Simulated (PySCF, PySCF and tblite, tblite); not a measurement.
# C8H13+: conformers and averaged spectra, part 2 of 2

PySCF and tblite. Atoms count from 0. Earlier steps stand in the parts before.

## 5. The ensemble: properties at B97-2/6-31G*

Job settings and geometry (Å):

```
{"job": {"study": "conf", "smiles": "C[C+]1C[C@@H](C)[C@@H]2C[C@H]12", "search": {"seed": 7491, "n_embed": 60, "ff_keep": 14, "window": 2.0, "nmax": 10, "temps": [150, 180, 298.15, 320, 800], "t_ref": 298.15, "order": 0.0005, "w0": 0}, "level": {"nmr": {"xc": "B97-2", "basis": "6-31G*"}, "sp": {"xc": "PBE0", "basis": "def2-SVP"}}, "kind": "conf"}, "charge": 1, "multiplicity": 1}
C     -2.244150    -1.089675    -0.355927
C     -1.071169    -0.357463     0.097129
C      0.128427    -1.017224     0.636962
C      1.301699    -0.041941     0.422047
C      2.138835    -0.453114    -0.784932
C      0.629036     1.302168     0.199423
C     -0.298281     1.751064     1.226771
C     -0.894538     1.028712    -0.017178
H     -2.357766    -2.036698     0.169674
H     -3.153699    -0.494435    -0.294160
H     -2.108250    -1.341430    -1.414231
H     -0.037183    -1.257111     1.694802
H      0.308439    -1.980841     0.154835
H      1.950879     0.009069     1.299911
H      2.593668    -1.426185    -0.621260
H      1.527752    -0.499014    -1.683603
H      2.938479     0.264158    -0.948256
H      1.111392     2.014597    -0.453867
H     -0.564221     2.795782     1.284987
H     -0.362108     1.221635     2.165526
H     -1.546161     1.624888    -0.638368
```

The log of the run:

```text
conformer  sym    E(xTB)   E(DFT)   G(298.15 K)  weight  dipole/D
    1     C1      0.000    0.000    0.000   1.0000    2.346

mean shielding (ppm) by class
class atoms           150 K      180 K   298.15 K      320 K      800 K
  0 C  0            161.554    161.554    161.554    161.554    161.554
  1 C  1            -85.198    -85.198    -85.198    -85.198    -85.198
  2 C  2            143.983    143.983    143.983    143.983    143.983
  3 C  3            155.713    155.713    155.713    155.713    155.713
  4 C  4             172.69     172.69     172.69     172.69     172.69
  5 C  5            125.659    125.659    125.659    125.659    125.659
  6 C  6            139.343    139.343    139.343    139.343    139.343
  7 C  7            133.001    133.001    133.001    133.001    133.001
  8 H  8,9,10        28.998     28.998     28.998     28.998     28.998
  9 H  11            29.023     29.023     29.023     29.023     29.023
 10 H  12            28.999     28.999     28.999     28.999     28.999
 11 H  13            29.405     29.405     29.405     29.405     29.405
 12 H  14,15,16       31.04      31.04      31.04      31.04      31.04
 13 H  17            28.152     28.152     28.152     28.152     28.152
 14 H  18            28.304     28.304     28.304     28.304     28.304
 15 H  19            29.349     29.349     29.349     29.349     29.349
 16 H  20            28.667     28.667     28.667     28.667     28.667
```

Wall time 67 s (1 thread of AMD EPYC, shared host). This counts the runs that the step sums up.

The search (ETKDG and KDG, MMFF94s, GFN2-xTB) embedded 60 structures, kept 2 distinct ones after the force field and 1 after xTB; 1 was carried on (window 2.0 kcal/mol at the search's own energies). Energies: PBE0/def2-SVP with D3(BJ).

Conformer by conformer (298 K):

| no. | group | mirror pair | ΔE xTB | ΔE DFT | ΔG | weight (%) | A, B, C (GHz) |
| --- | --- | --- | --- | --- | --- | --- | --- |
| 1 | C1 | no | 0.00 | 0.00 | 0.00 | 100.0 | 2.87, 2.01, 1.43 |

Energies in kcal/mol. ΔG holds xTB vibrations and rotation, symmetry numbers and mirror pairs.

Shifts against references run at the same level (13C TMS 195.5, 1H TMS 32.53 ppm of shielding), by class of atoms, at 298 K:

| atoms | environment | average |
| --- | --- | --- |
| C1 | carbocation centre | 280.7 |
| C5 | three-membered-ring carbon | 69.8 |
| C7 | three-membered-ring carbon | 62.5 |
| C6 | three-membered-ring carbon | 56.1 |
| C2 | sp3 CH2 in a ring | 51.5 |
| C3 | sp3 CH in a ring | 39.8 |
| C0 | methyl carbon | 33.9 |
| C4 | methyl carbon | 22.8 |
| H17 | hydrogen on a three-membered-ring carbon | 4.38 |
| H18 | hydrogen on a three-membered-ring carbon | 4.23 |
| H20 | hydrogen on a three-membered-ring carbon | 3.86 |
| H8, H9, H10 | hydrogen on a methyl carbon | 3.53 |
| H12 | hydrogen on an sp3 CH2 in a ring | 3.53 |
| H11 | hydrogen on an sp3 CH2 in a ring | 3.51 |
| H19 | hydrogen on a three-membered-ring carbon | 3.18 |
| H13 | hydrogen on an sp3 CH in a ring | 3.12 |
| H14, H15, H16 | hydrogen on a methyl carbon | 1.49 |

Effective distances for nuclear Overhauser effects, ⟨r⁻⁶⟩^(−1/6) over all pairs of two classes (Å): H11···H12 1.74; H18···H19 1.81; H11···H13 2.39; H18···H20 2.46; H11···H19 2.54; H17···H18 2.54; H13···H14 2.59; H17···H20 2.69.

## 6. Shieldings, conformer 1: PBE0/pcseg-1

Job settings and geometry (Å):

```
{"job": {"xc": "PBE0", "basis": "pcseg-1", "kind": "nmr", "pop": false}, "charge": 1, "multiplicity": 1}
C     -2.244150    -1.089675    -0.355927
C     -1.071169    -0.357463     0.097129
C      0.128427    -1.017224     0.636962
C      1.301699    -0.041941     0.422047
C      2.138835    -0.453114    -0.784932
C      0.629036     1.302168     0.199423
C     -0.298281     1.751064     1.226771
C     -0.894538     1.028712    -0.017178
H     -2.357766    -2.036698     0.169674
H     -3.153699    -0.494435    -0.294160
H     -2.108250    -1.341430    -1.414231
H     -0.037183    -1.257111     1.694802
H      0.308439    -1.980841     0.154835
H      1.950879     0.009069     1.299911
H      2.593668    -1.426185    -0.621260
H      1.527752    -0.499014    -1.683603
H      2.938479     0.264158    -0.948256
H      1.111392     2.014597    -0.453867
H     -0.564221     2.795782     1.284987
H     -0.362108     1.221635     2.165526
H     -1.546161     1.624888    -0.638368
```

The log of the run:

```text
coarse grid: 16752 points
cycle   1  E = -311.8501581117  dE =  1.442e+00  |g| = 3.725e-01  |ddm| = 4.432e+00
cycle   2  E = -311.8341901203  dE =  1.597e-02  |g| = 4.600e-01  |ddm| = 1.004e+00
cycle   3  E = -311.8860360156  dE = -5.185e-02  |g| = 7.414e-02  |ddm| = 5.162e-01
cycle   4  E = -311.8872000122  dE = -1.164e-03  |g| = 3.434e-02  |ddm| = 1.133e-01
cycle   5  E = -311.8875034682  dE = -3.035e-04  |g| = 6.541e-03  |ddm| = 4.250e-02
cycle   6  E = -311.8875139906  dE = -1.052e-05  |g| = 1.973e-03  |ddm| = 9.578e-03
cycle   7  E = -311.8875149771  dE = -9.865e-07  |g| = 2.515e-04  |ddm| = 2.734e-03
final grid: 159504 points
cycle   8  E = -311.9362993816  dE = -5.558e-05  |g| = 8.573e-03  |ddm| = 4.914e-02
cycle   9  E = -311.9362957919  dE =  3.590e-06  |g| = 9.488e-03  |ddm| = 1.847e-02
cycle  10  E = -311.9363193978  dE = -2.361e-05  |g| = 7.516e-04  |ddm| = 1.053e-02
cycle  11  E = -311.9363195211  dE = -1.233e-07  |g| = 2.489e-04  |ddm| = 1.151e-03
cycle  12  E = -311.9363195358  dE = -1.469e-08  |g| = 4.703e-05  |ddm| = 2.786e-04
cycle  13  E = -311.9363195362  dE = -4.164e-10  |g| = 2.772e-05  |ddm| = 8.335e-05
converged SCF energy = -311.9363195362

GIAO shielding tensors (ppm)
atom      isotropic    diamagn.    paramagn.     s11        s22        s33       span
  0 C      159.426     245.540     -86.113    124.401    165.525    188.353     63.951
  1 C     -113.141     265.461    -378.602   -264.697   -220.669    145.944    410.641
  2 C      138.306     252.333    -114.027    114.677    134.756    165.484     50.808
  3 C      151.997     247.759     -95.761    130.239    154.897    170.857     40.618
  4 C      171.585     247.031     -75.446    152.678    167.353    194.725     42.048
  5 C      119.840     252.124    -132.284     67.093    134.867    157.559     90.467
  6 C      135.572     255.713    -120.140    114.551    116.781    175.386     60.835
  7 C      127.366     255.409    -128.044     45.687    147.428    188.983    143.296
  8 H       28.088      26.925       1.163     24.175     27.436     32.654      8.479
  9 H       27.871      26.706       1.165     23.512     27.189     32.912      9.400
 10 H       28.377      26.723       1.653     25.406     25.879     33.845      8.439
 11 H       28.398      30.215      -1.817     24.195     27.080     33.920      9.725
 12 H       28.368      32.229      -3.861     24.348     28.624     32.131      7.783
 13 H       28.941      31.259      -2.319     24.669     27.577     34.576      9.907
 14 H       30.181      28.807       1.374     25.642     27.420     37.480     11.838
 15 H       30.911      30.729       0.182     26.843     29.859     36.030      9.187
 16 H       30.012      28.617       1.395     25.229     27.255     37.552     12.323
 17 H       27.635      32.159      -4.524     22.864     26.460     33.582     10.717
 18 H       27.674      30.476      -2.802     23.498     24.514     35.011     11.513
 19 H       28.923      31.628      -2.705     24.177     27.394     35.197     11.020
 20 H       28.018      33.235      -5.217     22.763     26.544     34.749     11.985
```

It took 44 s on 1 thread of AMD EPYC, shared host; peak memory 0.76 GiB.

Key values: HOMO -13.49 eV, LUMO -7.65 eV.

## 7. Averages: properties at PBE0/pcseg-1

The job, as its differences from that of step 5:

```diff
@@ -1,2 +1,2 @@
-{"job": {"study": "conf", "smiles": "C[C+]1C[C@@H](C)[C@@H]2C[C@H]12", "search": {"seed": 7491, "n_embed": 60, "ff_keep": 14, "window": 2.0, "nmax": 10, "temps": [150, 180, 298.15, 320, 800], "t_ref": 298.15, "order": 0.0005, "w0": 0}, "level": {"nmr": {"xc": "B97-2", "basis": "6-31G*"}, "sp": {"xc": "PBE0", "basis": "def2-SVP"}}, "kind": "conf"}, "charge": 1, "multiplicity": 1}
+{"job": {"study": "conf", "smiles": "C[C+]1C[C@@H](C)[C@@H]2C[C@H]12", "search": {"seed": 7491, "n_embed": 60, "ff_keep": 14, "window": 2.0, "nmax": 10, "temps": [150, 180, 298.15, 320, 800], "t_ref": 298.15, "order": 0.0005, "w0": 0}, "level": {"nmr": {"xc": "PBE0", "basis": "pcseg-1"}, "change": "PBE0/pcseg-1", "top": 4}, "kind": "conf"}, "charge": 1, "multiplicity": 1}
 C     -2.244150    -1.089675    -0.355927
```

The log of the run:

```text
conformer  sym    E(xTB)   E(DFT)   G(298.15 K)  weight  dipole/D
    1     C1      0.000    0.000    0.000   1.0000    2.307

mean shielding (ppm) by class
class atoms           150 K      180 K   298.15 K      320 K      800 K
  0 C  0            159.426    159.426    159.426    159.426    159.426
  1 C  1           -113.141   -113.141   -113.141   -113.141   -113.141
  2 C  2            138.305    138.305    138.305    138.305    138.305
  3 C  3            151.997    151.997    151.997    151.997    151.997
  4 C  4            171.585    171.585    171.585    171.585    171.585
  5 C  5             119.84     119.84     119.84     119.84     119.84
  6 C  6            135.572    135.572    135.572    135.572    135.572
  7 C  7            127.366    127.366    127.366    127.366    127.366
  8 H  8,9,10        28.112     28.112     28.112     28.112     28.112
  9 H  11            28.398     28.398     28.398     28.398     28.398
 10 H  12            28.368     28.368     28.368     28.368     28.368
 11 H  13            28.941     28.941     28.941     28.941     28.941
 12 H  14,15,16      30.368     30.368     30.368     30.368     30.368
 13 H  17            27.635     27.635     27.635     27.635     27.635
 14 H  18            27.674     27.674     27.674     27.674     27.674
 15 H  19            28.923     28.923     28.923     28.923     28.923
 16 H  20            28.018     28.018     28.018     28.018     28.018
```

Run time: 44 s. Hardware: 1 thread of AMD EPYC, shared host. This counts the runs that the step sums up.

Against the first level, at 298 K (shifts, ppm; largest changes first):

| atoms | B97-2/6-31G* | PBE0/pcseg-1 | change |
| --- | --- | --- | --- |
| C1 | 280.7 | 310.1 | +29.4 |
| C5 | 69.8 | 77.1 | +7.3 |
| C2 | 51.5 | 58.7 | +7.2 |
| C7 | 62.5 | 69.6 | +7.1 |
| C6 | 56.1 | 61.4 | +5.3 |
| C3 | 39.8 | 45.0 | +5.2 |
| C0 | 33.9 | 37.5 | +3.6 |
| C4 | 22.8 | 25.4 | +2.6 |
| H19 | 3.18 | 2.95 | -0.23 |
| H8, H9, H10 | 3.53 | 3.76 | +0.23 |

Weights: from PBE0/def2-SVP energies 1: 100 %; from PBE0/pcseg-1 energies 1: 100 % (with a dispersion term where the level has one and the same thermal terms, so they don't follow from the SCF energies alone). Times: 67 s and 44 s.

## 8. Results

The summary covers parts 1 to 2.

| quantity | value |
| --- | --- |
| conformers | 1; the first in weight is no. 1 (C1), 100 % at 298 K |
| averaged 13C shifts (B97-2/6-31G*) | 280.7, 69.8, 62.5, 56.1, 51.5, 39.8, 33.9, 22.8 ppm |
| averaged 1H shifts (B97-2/6-31G*) | 4.38, 4.23, 3.86, 3.53, 3.53, 3.51, 3.18, 3.12, 1.49 ppm |

What this shows: The search found one conformer in the window, so the averages are its own values. Going from B97-2/6-31G* to PBE0/pcseg-1 moves C1 most, by 29.4 ppm.
